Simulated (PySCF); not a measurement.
# C₄H₁₀O₃Si: runs on many settings, part 2 of 2

PySCF 2.14.0. Atoms count from 0.

## 5. Shielding tensors: WP04/6-31++G**

What the job is given:

```
{"job": {"kind": "nmr", "xc": "WP04", "basis": "6-31++G**", "pop": false, "scf": {"aux": "def2-qzvpp-jkfit", "damp": 0.1}}, "charge": 0, "multiplicity": 1}
C     -3.034652     0.960007     0.426085
O     -1.910965     0.134724     0.273664
C     -1.562214    -0.090322    -1.077245
Si    -0.039698    -1.228324    -1.041176
O      1.171049    -0.187776    -0.595715
C      2.417801    -0.597123    -0.369528
C      3.319969     0.526862     0.053711
O      2.750425    -1.742211    -0.503781
H     -2.864003     1.951100    -0.014637
H     -3.919610     0.515342    -0.048090
H     -3.209190     1.063717     1.495403
H     -2.393873    -0.575499    -1.604318
H     -1.375211     0.866094    -1.584372
H     -0.203853    -2.265831    -0.033840
H      0.262139    -1.746277    -2.375460
H      2.900389     1.010896     0.932680
H      3.369198     1.264075    -0.744869
H      4.313540     0.146864     0.270313
```

Method: GIAO WP04/6-31++G** NMR shielding, non-relativistic, gas phase.

Standard output:

```text
damping 0.10 in the first 6 cycles
final grid: 144104 points
cycle   1  E = -684.8643309660  dE =  1.090e+00  |g| = 1.437e+00  |ddm| = 4.810e+00
cycle   2  E = -684.2649349901  dE =  5.994e-01  |g| = 2.241e+00  |ddm| = 5.233e+00
cycle   3  E = -683.5575948122  dE =  7.073e-01  |g| = 2.956e+00  |ddm| = 6.060e+00
cycle   4  E = -676.9151512527  dE =  6.642e+00  |g| = 5.146e+00  |ddm| = 2.253e+01
cycle   5  E = -657.7564184705  dE =  1.916e+01  |g| = 7.958e+00  |ddm| = 2.526e+01
cycle   6  E = -477.7922849391  dE =  1.800e+02  |g| = 2.003e+01  |ddm| = 2.105e+02
cycle   7  E = -308.1746622284  dE =  1.696e+02  |g| = 1.858e+01  |ddm| = 2.131e+02
cycle   8  E = -501.6485135162  dE = -1.935e+02  |g| = 1.530e+01  |ddm| = 7.955e+01
cycle   9  E = -551.6829629157  dE = -5.003e+01  |g| = 1.282e+01  |ddm| = 1.062e+02
cycle  10  E = -646.3813179152  dE = -9.470e+01  |g| = 8.175e+00  |ddm| = 9.029e+01
cycle  11  E = -582.1336055001  dE =  6.425e+01  |g| = 1.123e+01  |ddm| = 6.201e+01
cycle  12  E = -628.0827246084  dE = -4.595e+01  |g| = 9.056e+00  |ddm| = 4.724e+01
cycle  13  E = -671.2283454514  dE = -4.315e+01  |g| = 4.918e+00  |ddm| = 2.369e+01
cycle  14  E = -676.9972098858  dE = -5.769e+00  |g| = 3.847e+00  |ddm| = 2.069e+01
cycle  15  E = -652.1129594890  dE =  2.488e+01  |g| = 7.108e+00  |ddm| = 2.594e+01
cycle  16  E = -684.7244170328  dE = -3.261e+01  |g| = 1.586e+00  |ddm| = 1.828e+01
cycle  17  E = -684.9362108991  dE = -2.118e-01  |g| = 1.267e+00  |ddm| = 3.075e+00
cycle  18  E = -685.2513629804  dE = -3.152e-01  |g| = 2.463e-01  |ddm| = 1.800e+00
cycle  19  E = -685.2582986557  dE = -6.936e-03  |g| = 2.010e-01  |ddm| = 4.932e-01
cycle  20  E = -685.2662141367  dE = -7.915e-03  |g| = 8.903e-02  |ddm| = 2.909e-01
cycle  21  E = -685.2675484454  dE = -1.334e-03  |g| = 4.913e-02  |ddm| = 2.090e-01
cycle  22  E = -685.2679733005  dE = -4.249e-04  |g| = 2.396e-02  |ddm| = 1.250e-01
cycle  23  E = -685.2681052205  dE = -1.319e-04  |g| = 3.852e-03  |ddm| = 3.286e-02
cycle  24  E = -685.2681084767  dE = -3.256e-06  |g| = 1.413e-03  |ddm| = 7.502e-03
cycle  25  E = -685.2681088937  dE = -4.170e-07  |g| = 2.243e-04  |ddm| = 1.796e-03
cycle  26  E = -685.2681089044  dE = -1.069e-08  |g| = 7.882e-05  |ddm| = 5.364e-04
cycle  27  E = -685.2681089063  dE = -1.819e-09  |g| = 1.010e-05  |ddm| = 1.951e-04
cycle  28  E = -685.2681089063  dE = -2.501e-11  |g| = 3.100e-06  |ddm| = 2.816e-05
converged SCF energy = -685.2681089063

GIAO shielding tensors (ppm)
atom      isotropic    diamagn.    paramagn.     s11        s22        s33       span
  0 C      126.727     241.228    -114.500     97.744     98.790    183.649     85.905
  1 O      315.681     402.027     -86.347    297.592    323.394    326.056     28.465
  2 C      124.994     265.132    -140.138     95.220    103.679    176.083     80.863
  3 Si     414.508     877.982    -463.474    379.853    421.467    442.205     62.353
  4 O      155.053     414.254    -259.202     24.607    205.758    234.793    210.186
  5 C       25.492     250.067    -224.575    -64.030     57.724     82.782    146.812
  6 C      165.145     249.144     -83.999    145.252    157.348    192.835     47.583
  7 O      -68.599     392.961    -461.561   -301.456   -179.432    275.091    576.547
  8 H       28.933      29.189      -0.256     25.541     26.991     34.266      8.725
  9 H       28.959      28.093       0.866     25.603     26.884     34.389      8.786
 10 H       28.408      29.543      -1.135     24.788     25.928     34.509      9.721
 11 H       29.102      34.552      -5.450     26.059     28.030     33.218      7.159
 12 H       28.763      37.336      -8.573     26.150     27.799     32.341      6.191
 13 H       27.699      29.536      -1.837     24.339     26.815     31.943      7.604
 14 H       27.790      28.153      -0.364     24.254     26.621     32.495      8.241
 15 H       30.005      30.462      -0.457     26.522     29.800     33.693      7.171
 16 H       30.045      29.031       1.014     26.792     29.398     33.946      7.154
 17 H       30.229      28.003       2.226     26.442     28.829     35.416      8.974
```

Wall time 51 s (1 thread of Arm Neoverse V1, shared host); peak memory 0.91 GiB.

This run: δ C5 163.4, C2 63.9, C0 62.2, C6 23.7, H13 4.43, H8 3.40 ppm (means over like atoms).

## 6. Nuclear shieldings: PBE0/pcSseg-0

The job, as its differences from that of step 5:

```diff
@@ -1,2 +1,2 @@
-{"job": {"kind": "nmr", "xc": "WP04", "basis": "6-31++G**", "pop": false, "scf": {"aux": "def2-qzvpp-jkfit", "damp": 0.1}}, "charge": 0, "multiplicity": 1}
+{"job": {"kind": "nmr", "xc": "PBE0", "basis": "pcSseg-0", "pop": true, "scf": {"damp": 0.3, "aux": "def2-qzvpp-jkfit"}}, "charge": 0, "multiplicity": 1}
 C     -3.034652     0.960007     0.426085
```

With the program's defaults for keys left out, this is: GIAO PBE0/pcSseg-0 NMR shielding, non-relativistic, gas phase.

Standard output:

```text
damping 0.30 in the first 6 cycles
final grid: 144104 points
cycle   1  E = -671.6300527998  dE =  1.117e+00  |g| = 9.914e-01  |ddm| = 4.199e+00
cycle   2  E = -671.6897342127  dE = -5.968e-02  |g| = 8.713e-01  |ddm| = 1.880e+00
cycle   3  E = -671.7143212183  dE = -2.459e-02  |g| = 7.825e-01  |ddm| = 1.531e+00
cycle   4  E = -671.6925913317  dE =  2.173e-02  |g| = 8.469e-01  |ddm| = 1.553e+00
cycle   5  E = -671.6793320810  dE =  1.326e-02  |g| = 8.920e-01  |ddm| = 1.661e+00
cycle   6  E = -671.0134977024  dE =  6.658e-01  |g| = 2.017e+00  |ddm| = 3.128e+00
cycle   7  E = -669.7276915634  dE =  1.286e+00  |g| = 3.319e+00  |ddm| = 4.888e+00
cycle   8  E = -671.7498860448  dE = -2.022e+00  |g| = 6.288e-01  |ddm| = 3.077e+00
cycle   9  E = -671.8035165041  dE = -5.363e-02  |g| = 3.550e-01  |ddm| = 8.186e-01
cycle  10  E = -671.8262095267  dE = -2.269e-02  |g| = 1.685e-02  |ddm| = 3.200e-01
cycle  11  E = -671.8262544084  dE = -4.488e-05  |g| = 9.281e-03  |ddm| = 2.797e-02
cycle  12  E = -671.8262742052  dE = -1.980e-05  |g| = 1.859e-03  |ddm| = 1.133e-02
cycle  13  E = -671.8262748487  dE = -6.435e-07  |g| = 6.753e-04  |ddm| = 2.289e-03
cycle  14  E = -671.8262749354  dE = -8.672e-08  |g| = 1.931e-04  |ddm| = 8.388e-04
cycle  15  E = -671.8262749432  dE = -7.796e-09  |g| = 5.640e-05  |ddm| = 2.274e-04
cycle  16  E = -671.8262749439  dE = -6.971e-10  |g| = 1.064e-05  |ddm| = 1.010e-04
converged SCF energy = -671.8262749439

GIAO shielding tensors (ppm)
atom      isotropic    diamagn.    paramagn.     s11        s22        s33       span
  0 C      127.066     243.513    -116.447     94.534     96.318    190.344     95.810
  1 O      345.833     398.357     -52.525    330.531    347.086    359.880     29.349
  2 C      129.266     256.232    -126.966     96.196    104.552    187.051     90.855
  3 Si     381.664     879.419    -497.755    328.767    379.826    436.400    107.633
  4 O      159.559     409.702    -250.144      0.378    235.662    242.635    242.257
  5 C        8.894     246.247    -237.353   -100.155     43.536     83.300    183.455
  6 C      168.453     247.803     -79.350    147.098    156.420    201.840     54.741
  7 O     -168.482     399.400    -567.881   -479.911   -299.946    274.413    754.324
  8 H       29.834      28.832       1.002     25.704     27.913     35.887     10.183
  9 H       29.923      29.211       0.712     25.876     27.775     36.118     10.243
 10 H       28.969      28.775       0.194     24.592     26.223     36.093     11.502
 11 H       30.450      33.724      -3.274     26.670     29.470     35.209      8.539
 12 H       29.983      32.738      -2.755     26.816     29.039     34.095      7.279
 13 H       27.636      29.862      -2.225     24.022     26.386     32.501      8.479
 14 H       27.794      29.948      -2.155     23.478     26.431     33.471      9.994
 15 H       30.452      27.962       2.490     26.310     30.124     34.923      8.613
 16 H       30.471      27.833       2.639     26.648     29.640     35.127      8.479
 17 H       31.303      28.416       2.887     27.287     29.211     37.410     10.123
```

It took 12 s on 1 thread of Arm Neoverse V1, shared host.

This run: δ C5 186.9, C0 68.8, C2 66.6, C6 27.4, H13 5.58, H8 3.72 ppm (means over like atoms).

## 7. Comparing the runs: NMR shifts

Shifts (ppm) of some atoms, chosen among heavy atoms and hydrogens apart, means over like atoms, with basis size and wall time:

| run | C5 | H13 | H15 | O7 | O4 | O1 | Si3 | functions | time |
| --- | --- | --- | --- | --- | --- | --- | --- | --- | --- |
| PBE0/pcSseg-1 | 176.8 | 4.99 | 2.15 | 471.4 | 197.0 | 4.3 | -20.9 | 193 | 28 s |
| WP04/6-31++G** | 163.4 | 4.43 | 2.08 | 395.5 | 171.9 | 11.3 | -21.8 | 208 | 51 s |
| PBE0/pcSseg-0 | 186.9 | 5.58 | 2.55 | 509.1 | 181.0 | -5.2 | -35.9 | 96 | 12 s |

## 8. Run by run: electronic excitations

Excitations and ground-state properties, with basis size and wall time:

| run | lowest singlet (eV) | brightest (eV) | f | gap (eV) | α (Å³) | μ (D) | functions | time |
| --- | --- | --- | --- | --- | --- | --- | --- | --- |
| PBE0/def2-SVPD | 5.87 | 7.43 | 0.028 | 7.77 | 12.75 | 3.15 | 253 | 49 s |
| LC-wPBE/pcseg-1 in chloroform | 6.13 | 9.40 | 0.244 | 12.86 | 12.25 | 3.81 | 166 | 31 s |

## 9. Summary of results

The summary covers parts 1 to 2.

```
                                                              quantity                        value
                                13C shifts against TMS (PBE0/pcSseg-1)  176.8, 66.3, 65.6, 24.2 ppm
1H shifts against TMS (PBE0/pcSseg-1, means over atoms taken as alike)   4.99, 3.51, 3.20, 2.15 ppm
                                17O shifts against H2O (PBE0/pcSseg-1)        471.4, 197.0, 4.3 ppm
                               29Si shifts against TMS (PBE0/pcSseg-1)                    -20.9 ppm
                                       lowest singlet (PBE0/def2-SVPD)  5.87 eV (211 nm), f = 0.001
                              brightest single state of those computed  state 5, 7.43 eV, f = 0.028
                                                        lowest triplet                      5.31 eV
                                              range of the shift of O7           395.5 to 509.1 ppm
                                           range of the lowest singlet              5.87 to 6.13 eV
```

Single values in the summary come from the first sound run of each kind (PBE0/pcSseg-1; PBE0/def2-SVPD), which need not be the best level. At PBE0/pcSseg-1: The widest tensor belongs to O7: span 647 ppm, with a paramagnetic part of -537 ppm. The lowest singlet, at 5.87 eV, is HOMO−1→LUMO 0.97 and is dark; of the 6 states computed, the strongest absorption comes from state 5 at 7.43 eV. The lowest triplet lies 0.55 eV below the lowest singlet (triplets in Tamm-Dancoff, singlets in full TDDFT). Across the 3 runs the shift of O7 moves most, between 395.5 (WP04/6-31++G**) and 509.1 ppm (PBE0/pcSseg-0). The lowest singlet runs from 5.87 eV (PBE0/def2-SVPD) to 6.13 eV (LC-wPBE/pcseg-1 in chloroform), while the orbital gap spans 7.77 to 12.86 eV. Some runs use the Tamm-Dancoff approximation and others full TDDFT, which shifts states apart from functional and basis. The lowest state need not be the same one in every run. The runs solved for a few states only, so the brightest column depends on that window.
